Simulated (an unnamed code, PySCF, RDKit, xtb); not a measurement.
**Isomers of C4H6F2OS, a sample narrowed down**

A sample of isomers of C4H6F2OS is drawn. Aim: find which of them has the lowest free energy at 298.15 K, then its properties. The sample is small against all isomers, and the most stable one of this formula need not be in it.

The funnel: GFN2-xTB relaxations, single points with a density functional, relaxations at PBE0-D3(BJ)/def2-SVP, harmonic vibrations (at GFN2-xTB), and a last energy at a higher level. All values are calculated.

## 1. Candidates

Isomers were taken from a list of plausible structures; this is a sample, not all of them. That gives 14 candidates.

| label | SMILES | spin |
| --- | --- | --- |
| c004 | CC(=S)OCC(F)F | singlet |
| c056 | FC(F)C1(S)COC1 | singlet |
| c160 | O=CCCSC(F)F | singlet |
| c220 | CO[C@@H]1S[C@H]1C(F)F | singlet |
| c361 | C=C(OC(F)F)SC | singlet |
| c440 | C/C=C(\F)[S@](=O)CF | singlet |
| c458 | C=C[S@](=O)CC(F)F | singlet |
| c478 | C=C(CO)SC(F)F | singlet |
| c769 | CC(=O)[C@H](S)C(F)F | singlet |
| c856 | FCCC(=S)OCF | singlet |
| c868 | FCS[C@@H]1OC[C@@H]1F | singlet |
| c883 | O=S1C[C@@H](F)[C@H](F)C1 | singlet |
| c926 | O=S1[C@@H](F)CC[C@@H]1F | singlet |
| c942 | CO/C=C(/F)SCF | singlet |

Candidates are built by distance geometry, with a force field where one applies, in up to four conformers (letters a to d).

## 2. Cheap relaxation of all starts

All 49 starts are relaxed the same way. One of them, c868b (taken from a list of plausible isomers, embedded by distance geometry and MMFF94), in full:

Contents of start.xyz:

```xyz
14
c868b
C     -0.537370    -0.113364    -1.744181
C      0.117565     0.483898     0.789648
C     -1.000076     0.656055     2.476095
C      0.215897     1.378325     2.027987
F      0.718622    -0.652233    -1.859803
F      0.124684     2.681314     1.901006
O     -0.886287    -0.359778     1.409974
S     -0.430634     1.342783    -0.697887
H     -0.857660     0.140519    -2.743778
H     -1.179281    -0.882516    -1.303887
H      1.087483    -0.081791     0.619854
H     -0.902640     0.095164     3.469493
H     -1.928882     1.173524     2.480041
H      1.119741     1.134646     2.655014
```

Run with:

```
$ xtb start.xyz --gfn 2 --opt
```

What it wrote, shortened:

```text
* xtb version 6.7.1
[...]
          :  # basis functions                  44          :
[...]
          :  # electrons                        48          :
[...]
          :  Hamiltonian                  GFN2-xTB          :
[...]
          :  net charge                          0          :
          :  unpaired electrons                  0          :
[...]
   *** convergence criteria satisfied after 11 iterations ***
[...]
   *** GEOMETRY OPTIMIZATION CONVERGED AFTER 12 ITERATIONS ***
[...]
   *** convergence criteria satisfied after 3 iterations ***
[...]
         ::                     SUMMARY                     ::
         :::::::::::::::::::::::::::::::::::::::::::::::::::::
         :: total energy             -28.361542290009 Eh    ::
         :: gradient norm              0.000651217645 Eh/a0 ::
         :: HOMO-LUMO gap              4.315047781382 eV    ::
         ::.................................................::
         :: SCC energy               -28.532457621600 Eh    ::
         :: -> isotropic ES            0.046126259874 Eh    ::
         :: -> anisotropic ES          0.000573663479 Eh    ::
         :: -> anisotropic XC         -0.004695733864 Eh    ::
         :: -> dispersion             -0.009490111951 Eh    ::
         :: repulsion energy           0.170915331592 Eh    ::
         :: add. restraining           0.000000000000 Eh    ::
         :: total charge               0.000000000000 e     ::
         :::::::::::::::::::::::::::::::::::::::::::::::::::::
[...]
        24        2.0000           -0.3917775             -10.6608 (HOMO)
        25                         -0.2332024              -6.3458 (LUMO)
[...]
          | TOTAL ENERGY              -28.361542290009 Eh   |
          | GRADIENT NORM               0.000651217645 Eh/α |
          | HOMO-LUMO GAP               4.315047781382 eV   |
           -------------------------------------------------
[...]
```

## 3. Distinct minima at GFN2-xTB

49 of the 49 relaxations converged; 2 ended on a minimum already found. 47 distinct structures remain, the lowest 22 here:

| label | start | SMILES after | spin | energy (kcal/mol) |
| --- | --- | --- | --- | --- |
| c004b | drawn | CC(=S)OCC(F)F | singlet | 0.0 |
| c004d | drawn | CC(=S)OCC(F)F | singlet | 1.6 |
| c883a | drawn | O=S1C[C@@H](F)[C@H](F)C1 | singlet | 2.7 |
| c856d | drawn | FCCC(=S)OCF | singlet | 3.2 |
| c856c | drawn | FCCC(=S)OCF | singlet | 3.2 |
| c769a | drawn | CC(=O)[C@H](S)C(F)F | singlet | 3.7 |
| c856a | drawn | FCCC(=S)OCF | singlet | 5.0 |
| c769b | drawn | CC(=O)[C@H](S)C(F)F | singlet | 5.2 |
| c004a | drawn | CC(=S)OCC(F)F | singlet | 5.6 |
| c769c | drawn | CC(=O)[C@H](S)C(F)F | singlet | 5.8 |
| c769d | drawn | CC(=O)[C@H](S)C(F)F | singlet | 5.8 |
| c926a | drawn | O=S1[C@@H](F)CC[C@@H]1F | singlet | 5.9 |
| c926b | drawn | O=S1[C@@H](F)CC[C@@H]1F | singlet | 6.1 |
| c220b | drawn | CO[C@@H]1S[C@H]1C(F)F | singlet | 9.0 |
| c004c | drawn | CC(=S)OCC(F)F | singlet | 9.0 |
| c220c | drawn | CO[C@@H]1S[C@H]1C(F)F | singlet | 11.0 |
| c361a | drawn | C=C(OC(F)F)SC | singlet | 11.9 |
| c220a | drawn | CO[C@@H]1S[C@H]1C(F)F | singlet | 13.1 |
| c361d | drawn | C=C(OC(F)F)SC | singlet | 13.1 |
| c361b | drawn | C=C(OC(F)F)SC | singlet | 13.2 |
| c056b | drawn | FC(F)C1(S)COC1 | singlet | 14.3 |
| c056a | drawn | FC(F)C1(S)COC1 | singlet | 15.2 |

## 4. Single points on the low minima

A choice of the minima (the low ones first, few conformers of a pattern, up to a cap) and the lowest that fell apart get a single point at r2SCAN-D4/def2-SVP on the tight-binding geometry, and one at HF/STO-3G for comparison. The lowest singlets are also tried as triplets at the same geometry (label ending in t). Within 30 kcal/mol but not screened, among others: c856a, c004a, c769c, c769d, c004c, c220a, c361b, c056d, c056c, c160c and 14 more. The first, c004b:

Contents of input.yaml:

```yaml
crystal:
  periodic: [false, false, false]
  atoms:
    - {symbol: C, position_ang: [0.998793, 2.578567, 1.178418]}
    - {symbol: C, position_ang: [0.055853, 1.480662, 1.536078]}
    - {symbol: C, position_ang: [-1.046715, -0.440777, 0.740433]}
    - {symbol: C, position_ang: [-1.086636, -1.273645, -0.536059]}
    - {symbol: F, position_ang: [-2.210751, -2.024237, -0.565105]}
    - {symbol: F, position_ang: [-0.049387, -2.136396, -0.586995]}
    - {symbol: O, position_ang: [-0.165093, 0.641323, 0.521409]}
    - {symbol: S, position_ang: [-0.648233, 1.330086, 2.993475]}
    - {symbol: H, position_ang: [1.798612, 2.195774, 0.548264]}
    - {symbol: H, position_ang: [1.404874, 3.027539, 2.079599]}
    - {symbol: H, position_ang: [0.464465, 3.345524, 0.616694]}
    - {symbol: H, position_ang: [-2.055791, -0.074169, 0.967284]}
    - {symbol: H, position_ang: [-0.700448, -1.052806, 1.582644]}
    - {symbol: H, position_ang: [-1.058428, -0.650932, -1.443210]}
basis:
  gaussian: {orbitals: def2-SVP}
hamiltonian: {xc: {name: r2SCAN}, dispersion: d4}
scf: {lower_state_search: "off"}
```

Run with:

```
$ dft run input.yaml --threads 4 --pin off --max-ram 7830MiB --events-out events.jsonl --progress --plain --runs-dir runs
```

What it wrote, shortened:

```text
Warning: RAYON_NUM_THREADS=4 ignored (pool sized by the plan → 4); use --threads N
Functional definition: r2SCAN
  name "r2SCAN"
[...]
1624 factors; their error is unknown
[...]
mean field -22542.88588140 eV, -828.4357760247 hartree, gradient 7.5e-6 eV, S^2 0.000000; 0 other end points of the search recorded, 0 dependent functions left out
reference -22542.88589074 eV, -828.4357763677 hartree; 36, 36 occupied and 110, 110 virtual orbitals, 1624 factors
Total energy: -22542.96949425 eV, -828.4388487400 hartree
Checks for a lower state left out: stability, starts, cluster_reference, orbital_swaps, neighbouring_geometries, increment
```

It took 1.8 s on 4 threads of Arm Neoverse V2, shared host; peak memory 0.2 GiB.

Relative energies in kcal/mol, each column from its lowest structure that stays in one piece:

| label | SMILES | spin | GFN2-xTB | HF/STO-3G | r2SCAN-D4/def2-SVP |
| --- | --- | --- | --- | --- | --- |
| c769a | CC(=O)[C@H](S)C(F)F | singlet | 3.7 | 1.8 | 0.0 |
| c769b | CC(=O)[C@H](S)C(F)F | singlet | 5.2 | 2.0 | 1.1 |
| c004b | CC(=S)OCC(F)F | singlet | 0.0 | 6.0 | 5.1 |
| c004d | CC(=S)OCC(F)F | singlet | 1.6 | 6.8 | 5.3 |
| c160a | O=CCCSC(F)F | singlet | 15.5 | 0.2 | 11.3 |
| c856c | FCCC(=S)OCF | singlet | 3.2 | 11.8 | 13.8 |
| c856d | FCCC(=S)OCF | singlet | 3.2 | 12.2 | 14.3 |
| c361a | C=C(OC(F)F)SC | singlet | 11.9 | 6.6 | 18.0 |
| c361d | C=C(OC(F)F)SC | singlet | 13.1 | 10.0 | 19.6 |
| c220c | CO[C@@H]1S[C@H]1C(F)F | singlet | 11.0 | 7.7 | 21.9 |
| c220b | CO[C@@H]1S[C@H]1C(F)F | singlet | 9.0 | 9.0 | 22.4 |
| c056b | FC(F)C1(S)COC1 | singlet | 14.3 | 0.3 | 28.0 |
| c056a | FC(F)C1(S)COC1 | singlet | 15.2 | 0.0 | 28.8 |
| c883a | O=S1C[C@@H](F)[C@H](F)C1 | singlet | 2.7 | 86.1 | 38.2 |
| c926a | O=S1[C@@H](F)CC[C@@H]1F | singlet | 5.9 | 86.4 | 42.3 |
| c926b | O=S1[C@@H](F)CC[C@@H]1F | singlet | 6.1 | 87.4 | 43.5 |
| c004bt | CC(=S)OCC(F)F | triplet | – | – | 76.6 |
| c769at | CC(=O)[C@H](S)C(F)F | triplet | – | – | 84.3 |

Measured from c769a, GFN2-xTB misplaces c926b by 41 kcal/mol against r2SCAN-D4/def2-SVP, so minima dropped on its energies alone could hide the lowest isomer.

## 5. Refinement at PBE0-D3(BJ)/def2-SVP

5 candidates are relaxed at PBE0-D3(BJ)/def2-SVP (chosen among the lowest in one piece, one conformer a pattern). The first, c769a:

Contents of input.yaml:

```yaml
crystal:
  periodic: [false, false, false]
  atoms:
    - symbol: C
      position_ang: [-1.183275, -2.072495, 0.421867]
    - symbol: C
      position_ang: [-0.086205, -1.632143, -0.489539]
    - symbol: C
      position_ang: [0.141350, -0.113926, -0.525166]
    - symbol: C
      position_ang: [1.334912, 0.217243, 0.375124]
    - symbol: F
      position_ang: [1.152549, -0.318351, 1.610084]
    - symbol: F
      position_ang: [1.446604, 1.546052, 0.562902]
    - symbol: O
      position_ang: [0.603122, -2.366735, -1.143673]
    - symbol: S
      position_ang: [0.497952, 0.437327, -2.228798]
    - symbol: H
      position_ang: [-2.128623, -1.654482, 0.080347]
    - symbol: H
      position_ang: [-0.993624, -1.698848, 1.426603]
    - symbol: H
      position_ang: [-1.245331, -3.157171, 0.435756]
    - symbol: H
      position_ang: [-0.729630, 0.442272, -0.174549]
    - symbol: H
      position_ang: [1.122797, -0.692744, -2.566444]
    - symbol: H
      position_ang: [2.286672, -0.161751, -0.024619]
basis:
  gaussian:
    orbitals: def2-SVP
total_charge: 0
hamiltonian:
  xc: {name: PBE0}
  dispersion: d3bj
scf:
  lower_state_search: "off"
relax:
  f_tol: 0.006
```

Run with:

```
$ dft run input.yaml --threads 4 --pin off --max-ram 7830MiB --events-out events.jsonl --progress --plain --runs-dir runs
```

What it wrote:

```text
Warning: RAYON_NUM_THREADS=4 ignored (pool sized by the plan → 4); use --threads N
The last accepted step is kept in runs//last_step.txt (removed where the run ends without a failure and the disk answers)
Functional definition: PBE0
  name "PBE0"
  parameter a = 0.25
  parameter kappa = 0.804
  parameter beta = 0.06672455060314922
  exchange = (1 - a)*pbe_x(kappa = kappa, mu = beta*pi^2/3) + a*exact_x
  correlation = pbe_c(beta = beta)
these checks for a lower state are left out or cut short: stability, starts, cluster_reference, orbital_swaps, neighbouring_geometries, increment
1592 factors; integrals over basis functions are off by at most 3.3e-4 eV
mean field evaluation 1: about -22528.0792 eV, gradient 5.2e1 eV
mean field evaluation 2: about -22524.9227 eV, gradient 6.7e1 eV
mean field evaluation 4: about -22533.5283 eV, gradient 3.1e0 eV
mean field evaluation 8: about -22533.6078 eV, gradient 1.0e-1 eV
mean field evaluation 16: about -22533.6078 eV, gradient 2.1e-5 eV
mean field -22533.60779951 eV, -828.0948128042 hartree, gradient 5.9e-6 eV, S^2 0.000000; 0 other end points of the search recorded, 0 dependent functions left out
the calculation of the forces begins
reference -22533.60782334 eV, -828.0948136797 hartree; 36, 36 occupied and 110, 110 virtual orbitals, 1592 factors
relax step   1: F+E_penalty+E_count = -22533.92062891 eV  Δ(F+E_penalty+E_count) = +0.000e0 eV  max|allowed force component| = 9.211e-1 eV/Å  Δτ_max = 0.0000 Å  (16 SCF iters, accepted)
these checks for a lower state are left out or cut short: stability, starts, cluster_reference, orbital_swaps, neighbouring_geometries, increment
1592 factors; integrals over basis functions are off by at most 3.4e-4 eV
mean field -22533.64314503 eV, -828.0961117279 hartree, gradient 2.8e-6 eV, S^2 0.000000; 0 other end points of the search recorded, 0 dependent functions left out
the calculation of the forces begins
reference -22533.64316882 eV, -828.0961126020 hartree; 36, 36 occupied and 110, 110 virtual orbitals, 1592 factors
relax step   2: F+E_penalty+E_count = -22533.95550233 eV  Δ(F+E_penalty+E_count) = -3.487e-2 eV  max|allowed force component| = 2.256e-1 eV/Å  Δτ_max = 0.0310 Å  (21 SCF iters, accepted)
these checks for a lower state are left out or cut short: stability, starts, cluster_reference, orbital_swaps, neighbouring_geometries, increment
1592 factors; integrals over basis functions are off by at most 3.5e-4 eV
mean field evaluation 32: about -22533.6478 eV, gradient 2.9e-6 eV
mean field -22533.64777075 eV, -828.0962817200 hartree, gradient 2.9e-6 eV, S^2 0.000000; 0 other end points of the search recorded, 0 dependent functions left out
the calculation of the forces begins
reference -22533.64779457 eV, -828.0962825953 hartree; 36, 36 occupied and 110, 110 virtual orbitals, 1592 factors
relax step   3: F+E_penalty+E_count = -22533.95993379 eV  Δ(F+E_penalty+E_count) = -4.431e-3 eV  max|allowed force component| = 1.928e-1 eV/Å  Δτ_max = 0.0266 Å  (21 SCF iters, accepted)
[... 5 lines left out ...]
relax step   4: F+E_penalty+E_count = -22533.96105541 eV  Δ(F+E_penalty+E_count) = -1.122e-3 eV  max|allowed force component| = 1.070e-1 eV/Å  Δτ_max = 0.0382 Å  (21 SCF iters, accepted)
[... 5 lines left out ...]
relax step   5: F+E_penalty+E_count = -22533.96202617 eV  Δ(F+E_penalty+E_count) = -9.708e-4 eV  max|allowed force component| = 2.777e-2 eV/Å  Δτ_max = 0.0098 Å  (21 SCF iters, accepted)
[... 5 lines left out ...]
relax step   6: F+E_penalty+E_count = -22533.96215096 eV  Δ(F+E_penalty+E_count) = -1.248e-4 eV  max|allowed force component| = 1.298e-2 eV/Å  Δτ_max = 0.0054 Å  (14 SCF iters, accepted)
[... 5 lines left out ...]
relax step   7: F+E_penalty+E_count = -22533.96220411 eV  Δ(F+E_penalty+E_count) = -5.314e-5 eV  max|allowed force component| = 7.711e-3 eV/Å  Δτ_max = 0.0078 Å  (15 SCF iters, accepted)
these checks for a lower state are left out or cut short: stability, starts, cluster_reference, orbital_swaps, neighbouring_geometries, increment
1592 factors; integrals over basis functions are off by at most 3.5e-4 eV
mean field evaluation 64: about -22533.6499 eV, gradient 1.5e-6 eV
mean field -22533.64991323 eV, -828.0963604549 hartree, gradient 1.6e-6 eV, S^2 0.000000; 0 other end points of the search recorded, 0 dependent functions left out
the calculation of the forces begins
reference -22533.64993704 eV, -828.0963613297 hartree; 36, 36 occupied and 110, 110 virtual orbitals, 1592 factors
relax step   8: F+E_penalty+E_count = -22533.96221789 eV  Δ(F+E_penalty+E_count) = -1.378e-5 eV  max|allowed force component| = 4.058e-3 eV/Å  Δτ_max = 0.0044 Å  (15 SCF iters, accepted)
Total energy: -22533.96224169 eV, -828.1078383140 hartree
Atom 0 at    -1.184219    -2.087119     0.418031 Å, force    -0.000801    -0.000032    -0.002641 eV/Å
Atom 1 at    -0.087104    -1.624256    -0.488717 Å, force    -0.003733    -0.000307     0.001246 eV/Å
Atom 2 at     0.169026    -0.111591    -0.530149 Å, force     0.000587     0.001248     0.002037 eV/Å
Atom 3 at     1.344679     0.222577     0.378936 Å, force     0.002176    -0.000698     0.001708 eV/Å
Atom 4 at     1.104274    -0.279895     1.619174 Å, force    -0.000642     0.001011    -0.001365 eV/Å
Atom 5 at     1.480243     1.551558     0.500493 Å, force     0.000122    -0.000064     0.000814 eV/Å
Atom 6 at     0.601240    -2.371603    -1.138064 Å, force     0.004058    -0.000658    -0.000624 eV/Å
Atom 7 at     0.460627     0.461409    -2.225654 Å, force    -0.001023     0.000022    -0.000968 eV/Å
Atom 8 at    -2.144852    -1.671718     0.072881 Å, force    -0.000773     0.001019    -0.000565 eV/Å
Atom 9 at    -1.006703    -1.696823     1.431846 Å, force     0.001773     0.000350     0.001691 eV/Å
Atom 10 at    -1.230912    -3.182660     0.429466 Å, force    -0.000686    -0.001554     0.000906 eV/Å
Atom 11 at    -0.700540     0.440313    -0.141803 Å, force    -0.001233     0.000321    -0.000181 eV/Å
Atom 12 at     1.124810    -0.666793    -2.570796 Å, force     0.000840    -0.000271    -0.000464 eV/Å
Atom 13 at     2.288703    -0.209150     0.004251 Å, force    -0.000664    -0.000388    -0.001596 eV/Å
Dipole moment:    -0.298022    -0.134515     0.148122 e Å
Checks for a lower state left out: stability, starts, cluster_reference, orbital_swaps, neighbouring_geometries, increment
```

Wall time 18 s (4 threads of Arm Neoverse V2, shared host); peak memory 0.4 GiB.

Energy change by step (eV): 0.0000, -0.0349, -0.0393, -0.0404, -0.0414, -0.0415, -0.0416, -0.0416.

After the run. Bond lengths: C1–C2 1.497 Å, C2–C3 1.535 Å, C3–C4 1.523 Å, C4–F5 1.360 Å, C4–F6 1.341 Å, C2–O7 1.206 Å, C3–S8 1.813 Å, C1–H9 1.102 Å, C1–H10 1.101 Å, C1–H11 1.097 Å, C3–H12 1.101 Å, S8–H13 1.354 Å, C4–H14 1.104 Å. Some angles: C1–C2–C3 116.3°, C1–C2–O7 123.6°, C3–C2–O7 120.1°, C2–C3–C4 109.2°, C2–C3–S8 111.3°, C4–C3–S8 111.4°, C3–C4–F5 109.1°, C3–C4–F6 110.5°, F5–C4–F6 107.5°, C2–C1–H9 109.4°.

(Part 1 of 3 ends here.)
